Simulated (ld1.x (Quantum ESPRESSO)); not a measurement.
# Pseudopotential generation for Pt: PAW, PBE, part 2 of 2

Do these settings give a usable potential? It is generated, then checked for transferability, scattering, ghosts and hardness.

ld1.x (Quantum ESPRESSO) 7.5; PBE, scalar-relativistic. The steps go on from the part before.

## 3. Configuration tests

Input file Pt.test.in:

```
 &input
   title='Pt', zed=78., rel=1, dft='PBE', iswitch=2,
   config='[Xe] 4f14 5d9 6s1 6p0'
 /
 &test
   file_pseudo='Pt.UPF', nconf=8,
   configts(1)='5s2 5p6 5d9 6s1 6p0',
   configts(2)='5s2 5p6 5d9 6s0 6p0',
   configts(3)='5s2 5p6 5d8 6s0 6p0',
   configts(4)='5s2 5p6 5d7 6s0 6p0',
   configts(5)='5s2 5p6 5d6 6s0 6p0',
   configts(6)='5s2 5p6 5d9 6s0 6p1',
   configts(7)='5s2 5p6 5d9.5 6s0.5 6p0',
   configts(8)='5s2 5p6 5d8 6s1 6p1'
 /
```

Launch:

```
ld1.x < Pt.test.in > Pt.test.out
```

Pt.test.out, the pseudopotential blocks, each with the warnings that came before it:

```text
     ---------------------- Testing the pseudopotential ----------------------

     Pt
     scalar relativistic calculation

     atomic number is 78.00   valence charge is 18.00
     dft =SLA  PW   PBX  PBC   lsd =0 sic =0 latt =0  beta=0.20 tr2=1.0E-14
     mesh =1277 r(mesh) =  98.81913 xmin = -7.00 dx = 0.01250

     n l     nl             e AE (Ry)        e PS (Ry)    De AE-PS (Ry)
     1 0     5S   1( 2.00)       -7.48353       -7.48347       -0.00005
     2 1     5P   1( 6.00)       -4.11726       -4.11722       -0.00004
     3 2     5D   1( 9.00)       -0.45135       -0.45133       -0.00002
     2 0     6S   1( 1.00)       -0.41593       -0.41592       -0.00001
     3 1     6P   1( 0.00)       -0.06177       -0.06177       -0.00000

     eps = 5.4E-15  iter =  6

     Etot =  -36827.040744 Ry,  -18413.520372 Ha, -501057.414987 eV
     Etotps =  -916.359365 Ry,    -458.179682 Ha,  -12467.704310 eV

     Ekin =     412.182462 Ry,     206.091231 Ha,    5608.028094 eV
     Encl =    -823.699029 Ry,    -411.849514 Ha,  -11206.996214 eV
     Ehrt =     203.522107 Ry,     101.761053 Ha,    2769.059329 eV
     Ecxc =    -708.364905 Ry,    -354.182453 Ha,   -9637.795520 eV

     ---------------------- End of pseudopotential test ----------------------

     ---------------------- Testing the pseudopotential ----------------------

     Pt
     scalar relativistic calculation

     atomic number is 78.00   valence charge is 18.00
     dft =SLA  PW   PBX  PBC   lsd =0 sic =0 latt =0  beta=0.20 tr2=1.0E-14
     mesh =1277 r(mesh) =  98.81913 xmin = -7.00 dx = 0.01250

     n l     nl             e AE (Ry)        e PS (Ry)    De AE-PS (Ry)
     1 0     5S   1( 2.00)       -8.08868       -8.09068        0.00200
     2 1     5P   1( 6.00)       -4.72626       -4.72886        0.00260
     3 2     5D   1( 9.00)       -1.05131       -1.05138        0.00007
     2 0     6S   1( 0.00)       -0.94666       -0.94593       -0.00073
     3 1     6P   1( 0.00)       -0.48931       -0.48936        0.00005

     eps = 3.5E-15  iter = 17

     Etot =  -36826.365005 Ry,  -18413.182502 Ha, -501048.221088 eV
     Etotps =  -915.683713 Ry,    -457.841857 Ha,  -12458.511598 eV
     dEtot_ae =       0.675739 Ry
     dEtot_ps =       0.675652 Ry,   Delta E=       0.000087 Ry

     Ekin =     410.130168 Ry,     205.065084 Ha,    5580.105204 eV
     Encl =    -810.740878 Ry,    -405.370439 Ha,  -11030.691590 eV
     Ehrt =     192.866693 Ry,      96.433347 Ha,    2624.085041 eV
     Ecxc =    -707.939696 Ry,    -353.969848 Ha,   -9632.010254 eV

     ---------------------- End of pseudopotential test ----------------------

     ---------------------- Testing the pseudopotential ----------------------

     Pt
     scalar relativistic calculation

     atomic number is 78.00   valence charge is 18.00
     dft =SLA  PW   PBX  PBC   lsd =0 sic =0 latt =0  beta=0.20 tr2=1.0E-14
     mesh =1277 r(mesh) =  98.81913 xmin = -7.00 dx = 0.01250

     n l     nl             e AE (Ry)        e PS (Ry)    De AE-PS (Ry)
     1 0     5S   1( 2.00)       -9.02316       -9.02466        0.00150
     2 1     5P   1( 6.00)       -5.64791       -5.64980        0.00189
     3 2     5D   1( 8.00)       -1.90197       -1.90210        0.00012
     2 0     6S   1( 0.00)       -1.62679       -1.62651       -0.00028
     3 1     6P   1( 0.00)       -1.05468       -1.05471        0.00003

     eps = 1.4E-16  iter = 12

     Etot =  -36824.897554 Ry,  -18412.448777 Ha, -501028.255408 eV
     Etotps =  -914.216015 Ry,    -457.108008 Ha,  -12438.542553 eV
     dEtot_ae =       2.143190 Ry
     dEtot_ps =       2.143350 Ry,   Delta E=      -0.000160 Ry

     Ekin =     409.070908 Ry,     204.535454 Ha,    5565.693246 eV
     Encl =    -794.173254 Ry,    -397.086627 Ha,  -10805.277586 eV
     Ehrt =     177.983770 Ry,      88.991885 Ha,    2421.592552 eV
     Ecxc =    -707.097439 Ry,    -353.548720 Ha,   -9620.550764 eV

     ---------------------- End of pseudopotential test ----------------------

     ---------------------- Testing the pseudopotential ----------------------

     Pt
     scalar relativistic calculation

     atomic number is 78.00   valence charge is 18.00
     dft =SLA  PW   PBX  PBC   lsd =0 sic =0 latt =0  beta=0.20 tr2=1.0E-14
     mesh =1277 r(mesh) =  98.81913 xmin = -7.00 dx = 0.01250

     n l     nl             e AE (Ry)        e PS (Ry)    De AE-PS (Ry)
     1 0     5S   1( 2.00)      -10.07200      -10.07494        0.00294
     2 1     5P   1( 6.00)       -6.67718       -6.67965        0.00246
     3 2     5D   1( 7.00)       -2.84915       -2.84997        0.00082
     2 0     6S   1( 0.00)       -2.37844       -2.38020        0.00176
     3 1     6P   1( 0.00)       -1.70109       -1.70126        0.00017

     eps = 8.4E-15  iter = 22

     Etot =  -36822.529665 Ry,  -18411.264833 Ha, -500996.038641 eV
     Etotps =  -911.847258 Ry,    -455.923629 Ha,  -12406.313962 eV
     dEtot_ae =       4.511078 Ry
     dEtot_ps =       4.512107 Ry,   Delta E=      -0.001029 Ry

     Ekin =     406.680498 Ry,     203.340249 Ha,    5533.170050 eV
     Encl =    -774.737597 Ry,    -387.368799 Ha,  -10540.841996 eV
     Ehrt =     162.292892 Ry,      81.146446 Ha,    2208.107284 eV
     Ecxc =    -706.083050 Ry,    -353.041525 Ha,   -9606.749300 eV

     ---------------------- End of pseudopotential test ----------------------

     Warning: n=1, l=0 expected 0 nodes, found 1
     ---------------------- Testing the pseudopotential ----------------------

     Pt
     scalar relativistic calculation

     atomic number is 78.00   valence charge is 18.00
     dft =SLA  PW   PBX  PBC   lsd =0 sic =0 latt =0  beta=0.20 tr2=1.0E-14
     mesh =1277 r(mesh) =  98.81913 xmin = -7.00 dx = 0.01250

     n l     nl             e AE (Ry)        e PS (Ry)    De AE-PS (Ry)
     1 0     5S   1( 2.00)      -11.21341      -11.22057        0.00716  !
     2 1     5P   1( 6.00)       -7.79279       -7.79780        0.00501  !
     3 2     5D   1( 6.00)       -3.87548       -3.87820        0.00272
     2 0     6S   1( 0.00)       -3.18993       -3.19709        0.00716  !
     3 1     6P   1( 0.00)       -2.41356       -2.41434        0.00078

     eps = 9.9E-15  iter = 26

     Etot =  -36819.174261 Ry,  -18409.587130 Ha, -500950.386033 eV
     Etotps =  -908.489327 Ry,    -454.244663 Ha,  -12360.626984 eV
     dEtot_ae =       7.866483 Ry
     dEtot_ps =       7.870038 Ry,   Delta E=      -0.003555 Ry

     Ekin =     402.750974 Ry,     201.375487 Ha,    5479.706155 eV
     Encl =    -752.595486 Ry,    -376.297743 Ha,  -10239.583231 eV
     Ehrt =     146.274489 Ry,      73.137244 Ha,    1990.165805 eV
     Ecxc =    -704.919303 Ry,    -352.459652 Ha,   -9590.915714 eV

     ---------------------- End of pseudopotential test ----------------------

     ---------------------- Testing the pseudopotential ----------------------

     Pt
     scalar relativistic calculation

     atomic number is 78.00   valence charge is 18.00
     dft =SLA  PW   PBX  PBC   lsd =0 sic =0 latt =0  beta=0.20 tr2=1.0E-14
     mesh =1277 r(mesh) =  98.81913 xmin = -7.00 dx = 0.01250

     n l     nl             e AE (Ry)        e PS (Ry)    De AE-PS (Ry)
     1 0     5S   1( 2.00)       -7.63424       -7.63655        0.00231
     2 1     5P   1( 6.00)       -4.26994       -4.27276        0.00282
     3 2     5D   1( 9.00)       -0.59640       -0.59645        0.00005
     2 0     6S   1( 0.00)       -0.52392       -0.52320       -0.00073
     3 1     6P   1( 1.00)       -0.13489       -0.13490        0.00001

     eps = 1.0E-15  iter = 15

     Etot =  -36826.669673 Ry,  -18413.334837 Ha, -501052.366316 eV
     Etotps =  -915.988545 Ry,    -457.994272 Ha,  -12462.659044 eV
     dEtot_ae =       0.371070 Ry
     dEtot_ps =       0.370820 Ry,   Delta E=       0.000250 Ry

     Ekin =     410.350470 Ry,     205.175235 Ha,    5583.102565 eV
     Encl =    -819.015576 Ry,    -409.507788 Ha,  -11143.274585 eV
     Ehrt =     200.839832 Ry,     100.419916 Ha,    2732.565125 eV
     Ecxc =    -708.163271 Ry,    -354.081636 Ha,   -9635.052148 eV

     ---------------------- End of pseudopotential test ----------------------

     ---------------------- Testing the pseudopotential ----------------------

     Pt
     scalar relativistic calculation

     atomic number is 78.00   valence charge is 18.00
     dft =SLA  PW   PBX  PBC   lsd =0 sic =0 latt =0  beta=0.20 tr2=1.0E-14
     mesh =1277 r(mesh) =  98.81913 xmin = -7.00 dx = 0.01250

     n l     nl             e AE (Ry)        e PS (Ry)    De AE-PS (Ry)
     1 0     5S   1( 2.00)       -7.39132       -7.39299        0.00168
     2 1     5P   1( 6.00)       -4.03027       -4.03221        0.00194
     3 2     5D   1( 9.50)       -0.38728       -0.38738        0.00011
     2 0     6S   1( 0.50)       -0.38679       -0.38644       -0.00035
     3 1     6P   1( 0.00)       -0.05090       -0.05094        0.00004

     eps = 2.7E-15  iter = 16

     Etot =  -36827.049767 Ry,  -18413.524884 Ha, -501057.537761 eV
     Etotps =  -916.368344 Ry,    -458.184172 Ha,  -12467.826476 eV
     dEtot_ae =      -0.009024 Ry
     dEtot_ps =      -0.008979 Ry,   Delta E=      -0.000045 Ry

     Ekin =     411.169050 Ry,     205.584525 Ha,    5594.239918 eV
     Encl =    -823.939699 Ry,    -411.969849 Ha,  -11210.270690 eV
     Ehrt =     204.877140 Ry,     102.438570 Ha,    2787.495494 eV
     Ecxc =    -708.474836 Ry,    -354.237418 Ha,   -9639.291198 eV

     ---------------------- End of pseudopotential test ----------------------

     ---------------------- Testing the pseudopotential ----------------------

     Pt
     scalar relativistic calculation

     atomic number is 78.00   valence charge is 18.00
     dft =SLA  PW   PBX  PBC   lsd =0 sic =0 latt =0  beta=0.20 tr2=1.0E-14
     mesh =1277 r(mesh) =  98.81913 xmin = -7.00 dx = 0.01250

     n l     nl             e AE (Ry)        e PS (Ry)    De AE-PS (Ry)
     1 0     5S   1( 2.00)       -7.83386       -7.83253       -0.00133
     2 1     5P   1( 6.00)       -4.45626       -4.45501       -0.00125
     3 2     5D   1( 8.00)       -0.73195       -0.73176       -0.00019
     2 0     6S   1( 1.00)       -0.58012       -0.58024        0.00012
     3 1     6P   1( 1.00)       -0.15448       -0.15444       -0.00004

     eps = 4.0E-15  iter = 24

     Etot =  -36826.558010 Ry,  -18413.279005 Ha, -501050.847065 eV
     Etotps =  -915.876878 Ry,    -457.938439 Ha,  -12461.139741 eV
     dEtot_ae =       0.482733 Ry
     dEtot_ps =       0.482487 Ry,   Delta E=       0.000246 Ry

     Ekin =     412.369290 Ry,     206.184645 Ha,    5610.570019 eV
     Encl =    -818.383971 Ry,    -409.191986 Ha,  -11134.681168 eV
     Ehrt =     198.045050 Ry,      99.022525 Ha,    2694.540177 eV
     Ecxc =    -707.907247 Ry,    -353.953624 Ha,   -9631.568768 eV

     ---------------------- End of pseudopotential test ----------------------
```

The tests as a table, with energies relative to 5s2 5p6 5d9 6s1 6p0. A star marks tests that logged a warning. The frozen-core shift comes from a second all-electron run, not shown, with the core orbitals held at their reference shape; it is that run's ΔE less the relaxed one.

```csv
valence configuration,charge,ΔE all-electron (eV),error AE − PS (meV),frozen-core shift (meV)
5s2 5p6 5d9 6s0 6p0,+1,9.194,+1.2,+4.1
5s2 5p6 5d8 6s0 6p0,+2,29.160,-2.2,+4.1
5s2 5p6 5d7 6s0 6p0,+3,61.376,-14,+12
5s2 5p6 5d6 6s0 6p0 *,+4,107.029,-48,+39
5s2 5p6 5d9 6s0 6p1,0,5.049,+3.4,+2.0
5s2 5p6 5d9.5 6s0.5 6p0,0,-0.123,-0.6,+3.3
5s2 5p6 5d8 6s1 6p1,0,6.568,+3.3,-3.7
```

## 4. Logarithmic derivatives

Taken from the files of the generation run. The phase is arctan(r·u′/u) with u = r·R, unwrapped, with energies in Ry. A pole is an energy at which the radial function vanishes at the test radius. The pseudo phase is shifted by a multiple of π to meet the all-electron one at the reference energy. Levels narrower than the energy grid can be missing from the poles. Left out: d, where the overlap operator is not positive , so their phases aren't trusted. The last column is the largest difference on the grid between −1 and +1 Ry.

```tsv
channel	radius (bohr)	reference (Ry)	poles AE	poles PS	window around the reference with phases within 0.05 rad (Ry)	largest difference near zero (rad)
s	2.20	-0.42	-7.43, 3.96	-7.43, 3.74	the whole range	0.003
p	2.20	-0.06	-3.94	-3.94	the whole range	0.000
```

Phases (rad) along the scan:

```tsv
E (Ry)	s AE	s PS	p AE	p PS
-9.00	1.396	1.396	1.406	1.407
-8.52	1.385	1.385	1.401	1.401
-8.04	1.363	1.362	1.394	1.394
-7.56	0.866	0.866	1.386	1.386
-7.08	-1.720	-1.720	1.377	1.377
-6.60	-1.748	-1.748	1.366	1.366
-6.12	-1.764	-1.764	1.351	1.351
-5.64	-1.778	-1.778	1.330	1.330
-5.16	-1.792	-1.792	1.293	1.293
-4.68	-1.808	-1.809	1.188	1.189
-4.20	-1.827	-1.828	-0.948	-0.948
-3.72	-1.850	-1.851	-1.664	-1.664
-3.24	-1.879	-1.879	-1.742	-1.741
-2.76	-1.917	-1.917	-1.782	-1.782
-2.28	-1.969	-1.970	-1.816	-1.816
-1.80	-2.046	-2.047	-1.851	-1.851
-1.32	-2.171	-2.171	-1.892	-1.892
-0.84	-2.398	-2.398	-1.945	-1.945
-0.36	-2.852	-2.852	-2.018	-2.018
0.12	-3.550	-3.551	-2.131	-2.131
0.60	-4.063	-4.066	-2.323	-2.323
1.08	-4.322	-4.326	-2.684	-2.683
1.56	-4.462	-4.466	-3.295	-3.292
2.04	-4.548	-4.553	-3.873	-3.868
2.52	-4.607	-4.613	-4.198	-4.194
3.00	-4.650	-4.658	-4.373	-4.369
3.48	-4.684	-4.695	-4.477	-4.474
3.96	-4.713	-4.727	-4.546	-4.543
4.44	-4.738	-4.757	-4.596	-4.592
4.92	-4.761	-4.789	-4.633	-4.629
```

## 5. Plane-wave convergence, by spherical Bessel functions

This step uses the generator's waves and projectors in a separate script. Basis: spherical Bessel functions vanishing at 20 bohr, q² up to the cutoff; potential fixed at the reference.

No cutoffs are read. The overlap operator is not positive in d (lowest eigenvalue -0.726), so the test is not defined there. The ghost test is not conclusive.

## 6. What came out

What follows sums up all 2 parts.

```
                                                quantity                                                          value
                                                 cutoffs                                                 not determined
                                            bound ghosts                                                 not determined
                            largest test error (AE − PS)  -48 meV, for 5s2 5p6 5d6 6s0 6p0 (this test logged a warning)
largest phase difference near zero energy, channels read                                                      0.003 rad
         lowest eigenvalue of the overlap (Bessel basis)                                                     -0.726 (d)
```

In words: The overlap operator is not positive definite in d, so a plane-wave run would break down once the basis is large enough. The worst unpolarised test, 5s2 5p6 5d6 6s0 6p0, is off by 48 meV on 107.0 eV; by total energies transferability rates as fair. No cutoffs are read. Ghosts could not be judged. Near zero energy the phases of the channels with partial waves that could be evaluated agree within 0.003 rad. These are tests on the free atom; a crystal test is still owed.

Cost: the run behind this took 6 s (wall time) on one thread (processor not recorded).
